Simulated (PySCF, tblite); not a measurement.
# AlF3: Lewis adducts, part 3 of 3

tblite 0.8.0 and PySCF 2.14.0. Atoms count from 0. Earlier steps stand in the parts before.

## (30) Harmonic vibrations (AlBrF3−): PBE0-D3(BJ)/ma-def2-SVP

What the job is given:

```
{"job": {"xc": "PBE0", "basis": "ma-def2-SVP", "d3": "d3bj", "grid": 2, "kind": "hessian"}, "charge": -1, "multiplicity": 1}
F     -0.811981    -1.442551    -0.164554
Al     0.016695    -0.044128     0.347365
F      1.560694     0.019360    -0.372758
F     -0.878607     1.348289    -0.059373
Br     0.267186    -0.132493     2.682592
```

Standard output:

```text
coarse grid: 29584 points
cycle   1  E = -3115.0832979981  dE = -1.111e+00  |g| = 8.990e-01  |ddm| = 2.414e+00
cycle   2  E = -3114.8903627613  dE =  1.929e-01  |g| = 1.444e+00  |ddm| = 1.504e+00
cycle   3  E = -3115.2249441251  dE = -3.346e-01  |g| = 3.719e-02  |ddm| = 8.811e-01
cycle   4  E = -3115.2253185426  dE = -3.744e-04  |g| = 2.302e-02  |ddm| = 8.969e-02
cycle   5  E = -3115.2254170136  dE = -9.847e-05  |g| = 3.751e-03  |ddm| = 2.767e-02
cycle   6  E = -3115.2254187352  dE = -1.722e-06  |g| = 4.229e-04  |ddm| = 4.054e-03
final grid: 59776 points
cycle   7  E = -3115.2253591339  dE = -6.222e-08  |g| = 4.763e-04  |ddm| = 1.526e-03
cycle   8  E = -3115.2253591179  dE =  1.593e-08  |g| = 5.921e-04  |ddm| = 1.047e-03
cycle   9  E = -3115.2253591803  dE = -6.233e-08  |g| = 7.114e-05  |ddm| = 4.719e-04
cycle  10  E = -3115.2253591814  dE = -1.082e-09  |g| = 5.770e-06  |ddm| = 9.085e-05
cycle  11  E = -3115.2253591814  dE = -5.002e-12  |g| = 1.577e-06  |ddm| = 9.282e-06
converged SCF energy = -3115.2253591814

mode    cm-1
  1     144.8
  2     144.9
  3     213.6
  4     254.7
  5     254.9
  6     387.5
  7     667.1
  8     801.5
  9     802.2
ZPE 21.959  H(298)-E 40.822  G(298)-E -58.937 kJ/mol  S 334.59 J/(mol K)
```

Wall time 84 s (1 thread of Arm Neoverse V2, shared host); peak memory 1.5 GiB.

Zero-point energy 21.96 kJ/mol (xTB gave 19.97).

## (31) Single point (AlBrF3−): wB97X-D3(BJ)/ma-def2-TZVP

Geometry: PBE0-D3(BJ)/ma-def2-SVP.

What the job is given:

```
{"job": {"kind": "sp", "xc": "wB97X", "basis": "ma-def2-TZVP", "d3": "d3bj", "grid": 2}, "charge": -1, "multiplicity": 1}
F     -0.811981    -1.442551    -0.164554
Al     0.016695    -0.044128     0.347365
F      1.560694     0.019360    -0.372758
F     -0.878607     1.348289    -0.059373
Br     0.267186    -0.132493     2.682592
```

Standard output:

```text
coarse grid: 29584 points
cycle   1  E = -3116.4586441875  dE = -1.182e+00  |g| = 1.019e+00  |ddm| = 1.996e+00
cycle   2  E = -3116.4323853787  dE =  2.626e-02  |g| = 1.220e+00  |ddm| = 1.042e+00
cycle   3  E = -3116.6264289699  dE = -1.940e-01  |g| = 4.066e-02  |ddm| = 4.877e-01
cycle   4  E = -3116.6269253048  dE = -4.963e-04  |g| = 1.378e-02  |ddm| = 5.730e-02
cycle   5  E = -3116.6269893851  dE = -6.408e-05  |g| = 3.154e-03  |ddm| = 2.306e-02
cycle   6  E = -3116.6269924842  dE = -3.099e-06  |g| = 9.099e-04  |ddm| = 5.394e-03
final grid: 59776 points
cycle   7  E = -3116.6270484581  dE = -5.182e-07  |g| = 6.721e-04  |ddm| = 2.037e-03
cycle   8  E = -3116.6270484815  dE = -2.345e-08  |g| = 6.775e-04  |ddm| = 7.925e-04
cycle   9  E = -3116.6270485394  dE = -5.785e-08  |g| = 6.252e-05  |ddm| = 2.895e-04
cycle  10  E = -3116.6270485410  dE = -1.635e-09  |g| = 2.833e-05  |ddm| = 1.185e-04
converged SCF energy = -3116.6270485410
```

Run time: 7.9 s. Hardware: 1 thread of Arm Neoverse V2, shared host; peak memory 0.73 GiB.

## (32) Single point (AlBrF₃−): wB97X-D3(BJ)/ma-def2-TZVP in dichloromethane

Geometry: PBE0-D3(BJ)/ma-def2-SVP.

What the job is given:

```
{"job": {"kind": "sp", "xc": "wB97X", "basis": "ma-def2-TZVP", "d3": "d3bj", "grid": 2, "solvent": "dichloromethane"}, "charge": -1, "multiplicity": 1}
F     -0.811981    -1.442551    -0.164554
Al     0.016695    -0.044128     0.347365
F      1.560694     0.019360    -0.372758
F     -0.878607     1.348289    -0.059373
Br     0.267186    -0.132493     2.682592
```

Standard output:

```text
final grid: 59776 points
cycle   1  E = -3116.7002453606  dE = -3.139e-04  |g| = 1.005e-02  |ddm| = 8.726e-02
cycle   2  E = -3116.7002759524  dE = -3.059e-05  |g| = 6.945e-03  |ddm| = 3.241e-02
cycle   3  E = -3116.7002840164  dE = -8.064e-06  |g| = 2.267e-03  |ddm| = 6.711e-03
cycle   4  E = -3116.7002857498  dE = -1.733e-06  |g| = 5.743e-04  |ddm| = 6.634e-03
cycle   5  E = -3116.7002859325  dE = -1.827e-07  |g| = 8.570e-05  |ddm| = 2.796e-03
cycle   6  E = -3116.7002859374  dE = -4.891e-09  |g| = 3.013e-05  |ddm| = 2.447e-04
converged SCF energy = -3116.7002859374
```

It took 6 s on 1 thread of Arm Neoverse V2, shared host; peak memory 0.83 GiB.

## (33) Single point (Br−): wB97X-D3(BJ)/ma-def2-TZVP in dichloromethane

Geometry: atom.

What the job is given:

```
{"job": {"kind": "sp", "xc": "wB97X", "basis": "ma-def2-TZVP", "d3": "d3bj", "grid": 2, "solvent": "dichloromethane"}, "charge": -1, "multiplicity": 1}
Br     0.000000     0.000000     0.000000
```

Standard output:

```text
final grid: 13080 points
cycle   1  E = -2574.2471336069  dE = -1.693e-03  |g| = 2.019e-02  |ddm| = 1.383e-01
cycle   2  E = -2574.2473095340  dE = -1.759e-04  |g| = 1.323e-02  |ddm| = 5.873e-02
cycle   3  E = -2574.2473375532  dE = -2.802e-05  |g| = 3.119e-03  |ddm| = 1.155e-02
cycle   4  E = -2574.2473429475  dE = -5.394e-06  |g| = 8.420e-04  |ddm| = 1.001e-02
cycle   5  E = -2574.2473432653  dE = -3.178e-07  |g| = 1.380e-05  |ddm| = 2.940e-03
cycle   6  E = -2574.2473432653  dE = -4.366e-11  |g| = 1.176e-06  |ddm| = 2.329e-05
converged SCF energy = -2574.2473432653
```

Wall time 0.25 s (1 thread of Arm Neoverse V2, shared host).

## (34) Lewis adducts: wB97X-D3(BJ)/ma-def2-TZVP

This step combines the energies above: geometries from PBE0-D3(BJ)/ma-def2-SVP, zero-point and thermal terms from PBE0-D3(BJ)/ma-def2-SVP.

What the job is given:

```
{"job": {"kind": "la", "atoms": [1], "partners": ["H-", "F-", "CO", "Br-"], "geom": {"xc": "PBE0", "basis": "ma-def2-SVP", "d3": "d3bj", "grid": 1}, "hess": 1, "level": {"xc": "wB97X", "basis": "ma-def2-TZVP", "d3": "d3bj", "solvents": ["dichloromethane"]}}, "charge": 0, "multiplicity": 1}
F     -0.823092    -1.426357    -0.011395
Al     0.005450     0.002373    -0.011332
F      1.657090     0.000314    -0.011785
F     -0.819492     1.433216    -0.010820
```

Output (the driver's rows laid out field by field):

```text
Lewis adducts, wB97X-D3(BJ)/ma-def2-TZVP // PBE0-D3(BJ)/ma-def2-SVP

row 1
  formula                 AlF3H
  charge                  -1
  multiplicity            1
  smiles                  [F][AlH-]([F])[F]
  kept                    yes
  pieces                  1
  point_group             C3v
  partner                 H-
  start_atom              1
  bound_to                1 Al 1.613
  nearest                 1 Al 1.613
  parent_bonds_kept       yes
  electronic              403.64
  enthalpy                392.54
  free_energy             363.23
  solution                dichloromethane 278.72
  partner_charge          -0.332

row 2
  formula                 AlF4
  charge                  -1
  multiplicity            1
  smiles                  [F][Al-]([F])([F])[F]
  kept                    yes
  pieces                  1
  point_group             Td
  partner                 F-
  start_atom              1
  bound_to                1 Al 1.711
  nearest                 1 Al 1.711
  parent_bonds_kept       yes
  electronic              473.39
  enthalpy                471.24
  free_energy             433.64
  solution                dichloromethane 320.9
  partner_charge          -0.632

row 3
  formula                 CAlF3O
  charge                  0
  multiplicity            1
  smiles                  [O+]#[C][Al-]([F])([F])[F]
  kept                    yes
  pieces                  1
  point_group             C3v
  partner                 CO
  start_atom              1
  bound_to                1 Al 2.183
  nearest                 1 Al 2.183
  parent_bonds_kept       yes
  electronic              68.81
  enthalpy                63.61
  free_energy             24.46
  solution                dichloromethane 64.63
  partner_charge          0.261

row 4
  formula                 AlBrF3
  charge                  -1
  multiplicity            1
  smiles                  [F][Al-]([F])([F])[Br]
  kept                    yes
  pieces                  1
  point_group             C3v
  partner                 Br-
  start_atom              1
  bound_to                1 Al 2.35
  nearest                 1 Al 2.35
  parent_bonds_kept       yes
  electronic              282.05
  enthalpy                281.8
  free_energy             249.77
  solution                dichloromethane 194.29
  partner_charge          -0.478
```

Wall time 6.6 min (1 thread of Arm Neoverse V2, shared host).

Some single points behind these values are not shown above.

Energy given off on binding (kJ/mol, gas phase, 298 K for the thermal columns):

| partner | nearest atom | electronic | enthalpy | free energy |
| --- | --- | --- | --- | --- |
| H- | Al1, 1.61 Å | 403.6 | 392.5 | 363.2 |
| F- | Al1, 1.71 Å | 473.4 | 471.2 | 433.6 |
| CO | Al1, 2.18 Å | 68.8 | 63.6 | 24.5 |
| Br- | Al1, 2.35 Å | 282.1 | 281.8 | 249.8 |

Enthalpies in a continuum (kJ/mol, same sign): dichloromethane: H- 278.7, F- 320.9, CO 64.6, Br- 194.3.

## (35) Summary of results

This closing draws on all 3 parts.

| quantity | value |
| --- | --- |
| strongest single infrared mode (GFN2-xTB) | 894 cm⁻¹, 154 km/mol |
| zero-point energy (GFN2-xTB) | 4.4 kcal/mol |
| point group | D3h |
| rotational constants (main isotopes) | 6.51, 6.50, 3.25 GHz |
| binding enthalpy (−ΔH), H- (wB97X-D3(BJ)/ma-def2-TZVP) | 392.5 kJ/mol |
| binding enthalpy (−ΔH), F- (wB97X-D3(BJ)/ma-def2-TZVP) | 471.2 kJ/mol |
| binding enthalpy (−ΔH), CO (wB97X-D3(BJ)/ma-def2-TZVP) | 63.6 kJ/mol |
| binding enthalpy (−ΔH), Br- (wB97X-D3(BJ)/ma-def2-TZVP) | 281.8 kJ/mol |

**Reading.** No mode is imaginary among the 6: a minimum at this level. GFN2-xTB is a fitted tight-binding method: band positions and strengths are rough. Its intensities can rank the bands wrongly. Relaxing lowered the energy by 0.025 eV in 4 steps; the close pair that moved most is Al1–F3, from 1.631 to 1.652 Å (PBE0/ma-def2-SVP). Steps that list no spin-orbit terms leave them out, which matters at and beside the heavy atoms. At wB97X-D3(BJ)/ma-def2-TZVP the binding enthalpy (−ΔH) runs from 63.6 kJ/mol (CO) to 471.2 kJ/mol (F-).
